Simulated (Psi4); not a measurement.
# CH6O3Sn (SMILES C[Sn](O)(O)O): PBE/def2-SVP (core potential)

Aim: the vertical ionisation energy of CH6O3Sn at PBE/def2-SVP (core potential), from 2 runs. Input form: a Python script.

Program for the calculation: Psi4 1.11.

2 further runs of the same task are left out: 2 set aside as unsound or not needed. Runs told in other sessions of the task aren't counted.

### 1 Starting point

The species is CH6O3Sn (11 atoms), meant as a singlet with charge 0. As SMILES, `C[Sn](O)(O)O`. Geometry: relaxed at PBE0-D4/def2-TZVP. This is one conformer, not always the lowest.

Bond lengths: C1–Sn2 2.109 Å, Sn2–O3 1.959 Å, Sn2–O4 1.959 Å, Sn2–O5 1.959 Å, C1–H6 1.089 Å, C1–H7 1.089 Å, C1–H8 1.089 Å, O3–H9 0.961 Å, O4–H10 0.961 Å, O5–H11 0.961 Å. Some angles: C1–Sn2–O3 112.6°, C1–Sn2–O4 112.6°, C1–Sn2–O5 112.6°, O3–Sn2–O4 106.2°, O3–Sn2–O5 106.2°, O4–Sn2–O5 106.2°, Sn2–C1–H6 109.0°, Sn2–C1–H7 109.1°, Sn2–C1–H8 109.0°, Sn2–O3–H9 111.8°.

### 2 Energy and forces at PBE/def2-SVP (core potential)

Contents of ch6o3sn.py:

```python
import psi4

psi4.set_memory('2200 MB')
psi4.set_num_threads(1)
psi4.core.set_output_file('ch6o3sn.out', False)

m = psi4.geometry("""
0 1
C     -1.634780     0.821450     0.161210
Sn     0.242220    -0.121540    -0.023890
O      0.658370    -1.274060     1.505120
O      1.718000     1.160190    -0.160160
O      0.358560    -1.259930    -1.614460
H     -1.512400     1.751180     0.714920
H     -2.026840     1.031120    -0.832930
H     -2.314250     0.158830     0.695300
H      1.532360    -1.093390     1.861260
H      2.293460     0.964390    -0.904370
H      0.685300    -2.138250    -1.402000
symmetry c1
no_reorient
no_com
""")

psi4.set_options({
    'basis': 'def2-SVP',
    'puream': True,
    'e_convergence': 1e-09,
    'd_convergence': 1e-08,
    'scf_type': 'pk',
    'dft_radial_points': 99,
    'dft_spherical_points': 590,
})

e_tot, wfn = psi4.gradient('pbe', molecule=m, return_wfn=True)
psi4.oeprop(wfn, 'MAYER_INDICES', 'WIBERG_LOWDIN_INDICES', 'DIPOLE', title='PBE')
print('gradient / Eh bohr^-1')
print(e_tot.np.round(6))
print(f'energy = {wfn.energy():.10f} Eh')
```

On the command line:

```
$ python ch6o3sn.py
```

ch6o3sn.out:

```text
[...]
    !!!  WARNING: ECP capability is in beta. Please check occupations closely.  !!!
[...]
  Running in c1 symmetry.
[...]
  Nuclear repulsion =  302.222051701947294
[...]
  Multiplicity = 1
[...]
  Nalpha       = 29
  Nbeta        = 29
[...]
    Number of basis functions: 112
[...]
   @RKS iter   1:  -480.40962309439743   -1.06918e+00   1.23896e-02 DIIS/ADIIS
[...]
   @RKS iter  13:  -481.21414933621327   -2.04636e-12   2.10353e-09 DIIS
[...]
    Orbital Energies [Eh]
    ---------------------
    Doubly Occupied:
       1A    -18.738972     2A    -18.738943     3A    -18.738940
       4A     -9.912273     5A     -4.902182     6A     -3.284696
       7A     -3.284696     8A     -3.281736     9A     -0.969039
      10A     -0.969036    11A     -0.953763    12A     -0.947849
      13A     -0.947849    14A     -0.868678    15A     -0.836116
      16A     -0.836112    17A     -0.634629    18A     -0.472883
      19A     -0.412928    20A     -0.412915    21A     -0.373269
      22A     -0.373263    23A     -0.326846    24A     -0.304030
      25A     -0.274341    26A     -0.274321    27A     -0.239479
      28A     -0.239470    29A     -0.235066
[...]
  @RKS Final Energy:  -481.21414933621327
   => Energetics <=
    Nuclear Repulsion Energy =            302.2220517019472936
    One-Electron Energy =               -1344.9979451162766964
    Two-Electron Energy =                 612.8553227561033054
    DFT Exchange-Correlation Energy =     -51.2935786779871705
    Empirical Dispersion Energy =           0.0000000000000000
    VV10 Nonlocal Energy =                  0.0000000000000000
    Total Energy =                       -481.2141493362132678
[...]
  -Total Gradient:
     Atom            X                  Y                   Z
    ------   -----------------  -----------------  -----------------
       1       -0.000986196557     0.000501469763     0.000101559864
       2        0.009923388756    -0.004979409992    -0.000982789449
       3        0.010467066146     0.015882317763    -0.011460021254
       4       -0.006648699747    -0.018164835529    -0.010996032029
       5        0.004676302027    -0.002007208662     0.021620696453
       6       -0.001419165198    -0.009524484101    -0.005599914513
       7        0.003919175307    -0.002001749859     0.010226744102
       8        0.006805098985     0.006843219342    -0.005546521560
       9       -0.013621644538    -0.003734759543    -0.004650651225
      10       -0.008109865024     0.003978828287     0.011813869424
      11       -0.005064942711     0.013228658354    -0.004510970239
[...]
 Multipole Moments:
 ------------------------------------------------------------------------------------
     Multipole            Electronic (a.u.)      Nuclear  (a.u.)        Total (a.u.)
 ------------------------------------------------------------------------------------
 L = 1.  Multiply by 2.5417464519 to convert [e a0] to [Debye]
 Dipole X            :        -30.3602622           30.3437670           -0.0164951
 Dipole Y            :         15.2422377          -15.2344051            0.0078325
 Dipole Z            :          2.9911221           -2.9898113            0.0013108
 Magnitude           :                                                    0.0183073
[...]
```

On the terminal:

```text
gradient / Eh bohr^-1
[[-0.000986  0.000501  0.000102]
 [ 0.009923 -0.004979 -0.000983]
 [ 0.010467  0.015882 -0.01146 ]
 [-0.006649 -0.018165 -0.010996]
 [ 0.004676 -0.002007  0.021621]
 [-0.001419 -0.009524 -0.0056  ]
 [ 0.003919 -0.002002  0.010227]
 [ 0.006805  0.006843 -0.005547]
 [-0.013622 -0.003735 -0.004651]
 [-0.00811   0.003979  0.011814]
 [-0.005065  0.013229 -0.004511]]
energy = -481.2141493362 Eh
```

Wall time 30 s (1 thread of Intel Xeon 6975P-C (Granite Rapids), shared host); peak memory 0.87 GiB.

### 3 The doublet cation, same level

Contents of ch6o3sn.xyz:

```xyz
11
CH6O3Sn
C     -1.634780     0.821450     0.161210
Sn     0.242220    -0.121540    -0.023890
O      0.658370    -1.274060     1.505120
O      1.718000     1.160190    -0.160160
O      0.358560    -1.259930    -1.614460
H     -1.512400     1.751180     0.714920
H     -2.026840     1.031120    -0.832930
H     -2.314250     0.158830     0.695300
H      1.532360    -1.093390     1.861260
H      2.293460     0.964390    -0.904370
H      0.685300    -2.138250    -1.402000
```

Contents of job.py:

```python
import psi4

psi4.set_memory(2200000000)
psi4.set_num_threads(1)
psi4.core.set_output_file('psi4.out', False)

with open('ch6o3sn.xyz') as f:
    atoms = ''.join(f.readlines()[2:])
molecule = psi4.geometry('1 2\n' + atoms + 'symmetry c1')

psi4.set_options({
    'reference': 'uks',
    'puream': True,
    'e_convergence': 1e-09,
    'd_convergence': 1e-08,
    'scf_type': 'pk',
    'dft_radial_points': 99,
    'dft_spherical_points': 590,
    'maxiter': 100,
})

energy_value, wavefunction = psi4.gradient('pbe/def2-SVP', molecule=molecule, return_wfn=True)
psi4.oeprop(wavefunction, 'WIBERG_LOWDIN_INDICES', 'QUADRUPOLE', 'MULLIKEN_CHARGES')
print('gradient / Eh bohr^-1')
print(energy_value.np.round(6))
print(f'energy = {wavefunction.energy():.10f} Eh')
for k, v in sorted(psi4.core.scalar_variables().items()):
    print(f'{k:45s} {v:18.10f}')
```

On the command line:

```
$ python job.py
```

psi4.out, cut to the lines that bear on the results:

```text
[...]
    !!!  WARNING: ECP capability is in beta. Please check occupations closely.  !!!
[...]
  Running in c1 symmetry.
[...]
  Nuclear repulsion =  302.222051701947294
[...]
  Multiplicity = 2
[...]
  Nalpha       = 29
  Nbeta        = 28
[...]
    Number of basis functions: 112
[...]
   @UKS iter   1:  -480.20508619693669   -8.63159e-01   1.07017e-02 ADIIS/DIIS
[...]
   @UKS iter  21:  -480.86702058488129   -3.41061e-12   4.73124e-09 DIIS
[...]
   @S^2 Observed:                7.531506623E-01
[...]
  @UKS Final Energy:  -480.86702058488129
   => Energetics <=
    Nuclear Repulsion Energy =            302.2220517019472936
    One-Electron Energy =               -1331.5572797495453869
    Two-Electron Energy =                 599.3907714930787733
    DFT Exchange-Correlation Energy =     -50.9225640303619969
    Empirical Dispersion Energy =           0.0000000000000000
    VV10 Nonlocal Energy =                  0.0000000000000000
    Total Energy =                       -480.8670205848812884
  UHF NO Occupations:
  HONO-2 :   27  A 1.9995248
  HONO-1 :   28  A 1.9995243
[...]
  -Total Gradient:
     Atom            X                  Y                   Z
    ------   -----------------  -----------------  -----------------
       1        0.013628296560    -0.006840700609    -0.001340297918
       2        0.018619211963    -0.009353883009    -0.001834609747
       3        0.014297031307     0.016527923187    -0.009126883164
       4       -0.003812499713    -0.018353007393    -0.014528528374
       5        0.005803442379    -0.006377131899     0.022046151430
       6       -0.007034780910    -0.009743684700    -0.006823307924
       7       -0.000130540636    -0.000047739338     0.013813434127
       8        0.003669989164     0.011538807329    -0.006647086610
       9       -0.021158740885    -0.001850163778    -0.012585025186
      10       -0.016711101409     0.000947033412     0.018150229521
      11       -0.007230838424     0.023575013908    -0.001108316065
[...]
```

The script printed:

```text
gradient / Eh bohr^-1
[[ 1.3628e-02 -6.8410e-03 -1.3400e-03]
 [ 1.8619e-02 -9.3540e-03 -1.8350e-03]
 [ 1.4297e-02  1.6528e-02 -9.1270e-03]
 [-3.8120e-03 -1.8353e-02 -1.4529e-02]
 [ 5.8030e-03 -6.3770e-03  2.2046e-02]
 [-7.0350e-03 -9.7440e-03 -6.8230e-03]
 [-1.3100e-04 -4.8000e-05  1.3813e-02]
 [ 3.6700e-03  1.1539e-02 -6.6470e-03]
 [-2.1159e-02 -1.8500e-03 -1.2585e-02]
 [-1.6711e-02  9.4700e-04  1.8150e-02]
 [-7.2310e-03  2.3575e-02 -1.1080e-03]]
energy = -480.8670205849 Eh
CURRENT ENERGY                                   -480.8670205849
CURRENT REFERENCE ENERGY                         -480.8670205849
DD SOLVATION ENERGY                                 0.0000000000
DFT FUNCTIONAL TOTAL ENERGY                      -480.8670205849
DFT TOTAL ENERGY                                 -480.8670205849
DFT VV10 ENERGY                                     0.0000000000
DFT XC ENERGY                                     -50.9225640304
GRID ELECTRONS ALPHA                               28.9999991755
GRID ELECTRONS BETA                                27.9999992945
GRID ELECTRONS TOTAL                               56.9999984700
NUCLEAR REPULSION ENERGY                          302.2220517019
ONE-ELECTRON ENERGY                             -1331.5572797495
PCM POLARIZATION ENERGY                             0.0000000000
PE ENERGY                                           0.0000000000
SCF ITERATION ENERGY                             -480.8670205849
SCF ITERATIONS                                     21.0000000000
SCF TOTAL ENERGY                                 -480.8670205849
TWO-ELECTRON ENERGY                               599.3907714931
XC GRID RADIAL POINTS                              99.0000000000
XC GRID SPHERICAL POINTS                          590.0000000000
XC GRID TOTAL POINTS                           608727.0000000000
```

It took 50 s on 1 thread of Intel Xeon 6975P-C (Granite Rapids), shared host; peak memory 0.87 GiB.

### 4 Summary of results

At PBE/def2-SVP (core potential):

```
                                          quantity          value
                     singlet CH6O3Sn: total energy  -481.21415 Eh
                    singlet CH6O3Sn: dipole moment         0.05 D
                      singlet CH6O3Sn: HOMO energy       -6.40 eV
                      singlet CH6O3Sn: LUMO energy       -1.31 eV
                    singlet CH6O3Sn: HOMO–LUMO gap        5.08 eV
         singlet CH6O3Sn: largest force on an atom     1.144 eV/Å
                      doublet cation: total energy  -480.86702 Eh
doublet cation: HOMO energy (highest over α and β)      -12.77 eV
 doublet cation: LUMO energy (lowest over α and β)      -12.49 eV
                              doublet cation: ⟨S²⟩          0.753
          doublet cation: largest force on an atom     1.270 eV/Å
vertical ionisation energy (to the doublet cation)       9.446 eV
```

In words: Removing an electron at fixed nuclei costs 9.45 eV (218 kcal/mol). The largest force (singlet CH6O3Sn) is 1.14 eV/Å: the shape isn't a stationary point for this species at this level. −ε(HOMO) before ionisation, 6.40 eV, is 3.05 eV below this ionisation energy. With no_com the log's rotational constants are taken about the origin, not the centre of mass, so they aren't the molecule's. Mulliken charges (doublet cation) run from -0.28 on O5 to +0.90 on Sn2.
